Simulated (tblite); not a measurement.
**CH7Al2B (SMILES [BH2][AlH][AlH][CH3]): IPEA1-xTB (GBSA ch2cl2)**

What is the vertical singlet–triplet gap of CH7Al2B at IPEA1-xTB (GBSA ch2cl2)? Input form: a Python script.

The calculation is run with tblite 0.8.0.

5 further runs of the same task are left out: 1 for a known fault of the program, 4 set aside as unsound or not needed.

**1. The molecule**

CH7Al2B: 11 atoms, total charge 0, spin state singlet. SMILES: `[BH2][AlH][AlH][CH3]`. Geometry: a rough force-field guess. This is one conformer, not always the lowest.

Bond lengths: B1–Al2 2.024 Å, Al2–Al3 2.464 Å, Al3–C4 1.970 Å, B1–H5 1.240 Å, B1–H6 1.149 Å, Al2–H7 1.603 Å, Al3–H8 1.638 Å, C4–H9 1.141 Å, C4–H10 1.080 Å, C4–H11 1.193 Å. Some angles: B1–Al2–Al3 117.8°, Al2–Al3–C4 121.2°, B1–Al2–H7 122.2°, Al3–Al2–H7 120.0°, Al2–B1–H5 118.4°, Al2–B1–H6 124.7°, Al2–Al3–H8 120.3°, C4–Al3–H8 118.3°, Al3–C4–H9 112.5°, Al3–C4–H10 114.3°.

**2. The charge distribution at IPEA1-xTB (GBSA ch2cl2)**

File input.xyz:

```xyz
11

B     -1.489200     1.972300     0.288400
Al    -0.105200     1.404600    -1.075100
Al     1.013300    -0.766000    -0.743600
C      0.636000    -1.875900     0.839700
H     -2.089700     3.042100     0.107900
H     -1.803800     1.347300     1.199300
H      0.293300     2.328500    -2.323500
H      2.200100    -1.249100    -1.764400
H      0.764900    -1.300700     1.816800
H      1.171100    -2.813800     0.861900
H     -0.525400    -2.146300     0.813200
```

File script.py:

```python
import json
import numpy as np
from tblite.interface import Calculator
from tblite.interface import symbols_to_numbers

symbols = list(map(str, np.loadtxt("input.xyz", skiprows=2, usecols=0, dtype=str, ndmin=1)))
numbers = np.array(symbols_to_numbers(symbols))
positions = np.loadtxt("input.xyz", skiprows=2, usecols=(1, 2, 3), ndmin=2) / 0.52917721

tb = Calculator("IPEA1-xTB", numbers, positions, charge=0, uhf=0)
tb.add("spin-polarization", 1.0)
tb.add("gbsa-solvation", "ch2cl2")
tb.add("bond-orders")
tb.add("molecular-multipoles")
result = tb.singlepoint()

thr = 0.2
print(f"Total energy: {result.get('energy') * 627.5095:.8f} kcal/mol")
eps = np.atleast_2d(result.get("orbital-energies")) * 27.211386
occ = np.atleast_2d(result.get("orbital-occupations"))
filled = occ.sum(axis=0) if eps.shape[0] == 1 else occ[0]
homo = np.nonzero(filled > 0.5)[0].max()
print(f"HOMO {eps[0, homo]:.4f} eV")
if homo + 1 < eps.shape[1]:
    print(f"LUMO {eps[0, homo + 1]:.4f} eV, gap {eps[0, homo + 1] - eps[0, homo]:.4f} eV")
mu = result.get("dipole") * 2.541746
print(f"Dipole moment: {np.linalg.norm(mu):.4f} D, components " + " ".join(f"{c:.4f}" for c in mu))
q = result.get("charges")
print("atom     charge    atomic energy/Eh")
for i, (s, e) in enumerate(zip(symbols, result.get("energies"))):
    print(f"{s:<2}{i + 1:<3} {q[i]:9.4f} {e:14.6f}")
bo = result.get("bond-orders")
bo = bo[..., 0] if bo.ndim == 3 else bo
print("Bond orders above {}:".format(thr))
for i in range(len(symbols)):
    for k in range(i):
        if bo[i, k] > thr:
            print(f"  {symbols[k]}{k + 1}-{symbols[i]}{i + 1}  {bo[i, k]:.3f}")
print("traceless quadrupole (xx xy yy xz yz zz, e bohr^2):", np.round(result.get("quadrupole"), 4))
out = {k: np.asarray(result.get(k)).tolist() for k in ("energy", "gradient", "charges", "dipole", "orbital-energies", "orbital-occupations", "bond-orders", "energies", "quadrupole")}
out.update(symbols=symbols, positions=(positions * 0.529177210903).tolist())
json.dump(out, open("results.json", "w"))
```

Command:

```console
$ python script.py
```

The log of the run:

```text
------------------------------------------------------------
  cycle        total energy    energy error   density error
------------------------------------------------------------
      1     -10.32452265354  -1.0436968E+01   3.1618107E-01
      2     -10.35257003979  -2.8047386E-02   1.7774729E-01
      3     -10.31605594910   3.6514091E-02   1.1960128E-01
      4     -10.38759424730  -7.1538298E-02   1.7026880E-02
      5     -10.38880144883  -1.2072015E-03   7.9163799E-03
      6     -10.38900895216  -2.0750333E-04   3.1109432E-03
      7     -10.38900738171   1.5704488E-06   1.3693568E-03
      8     -10.38901387685  -6.4951383E-06   3.9977633E-04
      9     -10.38901447835  -6.0149304E-07   1.2653706E-04
     10     -10.38901456844  -9.0089681E-08   5.3877159E-06
------------------------------------------------------------

 total:                                   0.007 sec
Total energy: -6519.20533733 kcal/mol
HOMO -9.7934 eV
LUMO -9.2971 eV, gap 0.4963 eV
Dipole moment: 2.1376 D, components -1.3421 -0.2389 1.6465
atom     charge    atomic energy/Eh
B 1     -0.0771      -1.528286
Al2      0.2523      -1.309929
Al3      0.2127      -1.347604
C 4     -0.1381      -2.355259
H 5     -0.0198      -0.551354
H 6     -0.0053      -0.551991
H 7     -0.1523      -0.548134
H 8     -0.1776      -0.553977
H 9      0.0386      -0.546518
H 10     0.0363      -0.554161
H 11     0.0302      -0.541801
Bond orders above 0.2:
  B1-Al3  0.940
traceless quadrupole (xx xy yy xz yz zz, e bohr^2): [ 2.232  10.381  -0.7924 14.6075  4.1716 -1.4396]
```

Wall time 0.12 s (1 thread of Arm Neoverse V2, shared host).

Atomic charges (e):

```
atom  Mulliken
  B1    -0.077
 Al2    +0.252
 Al3    +0.213
  C4    -0.138
  H5    -0.020
  H6    -0.005
  H7    -0.152
  H8    -0.178
  H9    +0.039
 H10    +0.036
 H11    +0.030
```

**3. The triplet at the same level**

File geom.xyz:

```xyz
11

B     -1.489200     1.972300     0.288400
Al    -0.105200     1.404600    -1.075100
Al     1.013300    -0.766000    -0.743600
C      0.636000    -1.875900     0.839700
H     -2.089700     3.042100     0.107900
H     -1.803800     1.347300     1.199300
H      0.293300     2.328500    -2.323500
H      2.200100    -1.249100    -1.764400
H      0.764900    -1.300700     1.816800
H      1.171100    -2.813800     0.861900
H     -0.525400    -2.146300     0.813200
```

File calc.py:

```python
"""IPEA1-xTB single point with population analysis"""
import json
import numpy as np
from tblite.interface import Calculator
from tblite.interface import symbols_to_numbers

symbols = list(map(str, np.loadtxt("geom.xyz", skiprows=2, usecols=0, dtype=str, ndmin=1)))
numbers = np.array(symbols_to_numbers(symbols))
positions = np.loadtxt("geom.xyz", skiprows=2, usecols=(1, 2, 3), ndmin=2) / 0.529177210903

calculator = Calculator("IPEA1-xTB", numbers, positions, charge=0, uhf=2)
calculator.add("spin-polarization", 1.0)
calculator.add("gbsa-solvation", "ch2cl2")
calculator.add("bond-orders")
calculator.add("molecular-multipoles")
result = calculator.singlepoint()

thr = 0.3
print(f"Energy: {result.get('energy') * 2625.4996:.8f} kJ/mol")
eps = np.atleast_2d(result.get("orbital-energies")) * 27.211386
occ = np.atleast_2d(result.get("orbital-occupations"))
filled = occ.sum(axis=0) if eps.shape[0] == 1 else occ[0]
homo = np.nonzero(filled > 0.5)[0].max()
print("  MO   occupation   energy/eV")
for i in range(max(0, homo - 4), min(eps.shape[1], homo + 5)):
    print(f"{i + 1:4d} {filled[i]:10.4f} {eps[0, i]:12.4f}")
mu = result.get("dipole") * 2.541746
print(f"dipole: {np.linalg.norm(mu):.4f} D, components " + " ".join(f"{c:.4f}" for c in mu))
q = result.get("charges")
print("atom     charge    atomic energy/Eh")
for i, (s, e) in enumerate(zip(symbols, result.get("energies"))):
    print(f"{s:<2}{i + 1:<3} {q[i]:9.4f} {e:14.6f}")
bo = result.get("bond-orders")
bo = bo[..., 0] if bo.ndim == 3 else bo
print("Bond orders above {}:".format(thr))
for i in range(len(symbols)):
    for k in range(i):
        if bo[i, k] > thr:
            print(f"  {symbols[k]}{k + 1}-{symbols[i]}{i + 1}  {bo[i, k]:.3f}")
print("traceless quadrupole (xx xy yy xz yz zz, e bohr^2):", np.round(result.get("quadrupole"), 4))
out = {k: np.asarray(result.get(k)).tolist() for k in ("energy", "gradient", "charges", "dipole", "orbital-energies", "orbital-occupations", "bond-orders", "energies", "quadrupole")}
out.update(symbols=symbols, positions=(positions * 0.529177210903).tolist())
json.dump(out, open("results.json", "w"))
```

Command:

```console
$ python calc.py
```

The log of the run:

```text
------------------------------------------------------------
  cycle        total energy    energy error   density error
------------------------------------------------------------
      1     -10.31809131189  -1.0430536E+01   3.7157720E-01
      2     -10.34469743338  -2.6606121E-02   1.9681690E-01
      3     -10.27489329140   6.9804142E-02   1.3143922E-01
      4     -10.36613110058  -9.1237809E-02   1.6577403E-02
      5     -10.36697854409  -8.4744351E-04   7.1593312E-03
      6     -10.36714118916  -1.6264507E-04   3.8054512E-03
      7     -10.36715078111  -9.5919519E-06   1.2176761E-03
      8     -10.36715415005  -3.3689390E-06   4.7764219E-04
      9     -10.36715540599  -1.2559397E-06   1.9478863E-04
     10     -10.36715556504  -1.5904368E-07   5.0777275E-05
     11     -10.36715557280  -7.7595708E-09   1.0283729E-05
------------------------------------------------------------

 total:                                   0.008 sec
Energy: -27218.96280951 kJ/mol
  MO   occupation   energy/eV
   7     1.0000     -14.0324
   8     1.0000     -12.1855
   9     1.0000     -11.6580
  10     1.0000      -9.9805
  11     1.0000      -8.9243
  12     0.0000      -6.3697
  13     0.0000      -6.2170
  14     0.0000      -5.9455
  15     0.0000      -4.4097
dipole: 7.1771 D, components 3.9442 -5.9615 -0.6442
atom     charge    atomic energy/Eh
B 1     -0.2630      -1.575683
Al2      0.2153      -1.314611
Al3      0.2930      -1.325158
C 4     -0.1037      -2.346856
H 5     -0.0358      -0.556559
H 6     -0.0335      -0.559681
H 7     -0.1535      -0.548993
H 8     -0.1020      -0.527044
H 9      0.0610      -0.537953
H 10     0.0687      -0.541542
H 11     0.0535      -0.533075
Bond orders above 0.3:
  B1-Al3  0.888
  B1-H7  0.468
traceless quadrupole (xx xy yy xz yz zz, e bohr^2): [ 0.7415 16.2682 -4.0124  8.2901  0.808   3.2709]
```

It took 0.12 s on 1 thread of Arm Neoverse V2, shared host.

Atomic charges (e):

```csv
atom,Mulliken
B1,-0.263
Al2,+0.215
Al3,+0.293
C4,-0.104
H5,-0.036
H6,-0.034
H7,-0.154
H8,-0.102
H9,+0.061
H10,+0.069
H11,+0.053
```

**4. Summary of results**

Level: IPEA1-xTB (GBSA ch2cl2).

| quantity | value |
| --- | --- |
| singlet: total energy | -10.38901 Eh |
| singlet: dipole moment | 2.14 D |
| singlet: HOMO energy | -9.79 eV |
| singlet: LUMO energy | -9.30 eV |
| singlet: HOMO–LUMO gap | 0.50 eV |
| singlet: largest force on an atom | 2.998 eV/Å |
| triplet: total energy | -10.36716 Eh |
| triplet: dipole moment | 7.18 D |
| triplet: HOMO energy (as the program lists it) | -8.92 eV |
| triplet: LUMO energy (as the program lists it) | -6.37 eV |
| triplet: largest force on an atom | 3.352 eV/Å |
| vertical energy of the triplet above the singlet | 0.595 eV |

At this shape the triplet lies 0.59 eV (13.7 kcal/mol) above the singlet. The largest force (singlet) is 3.00 eV/Å: the shape isn't a stationary point for this species at this level. Mulliken charges (singlet) run from -0.18 on H8 to +0.25 on Al2. Mulliken charges (triplet) run from -0.26 on B1 to +0.29 on Al3.
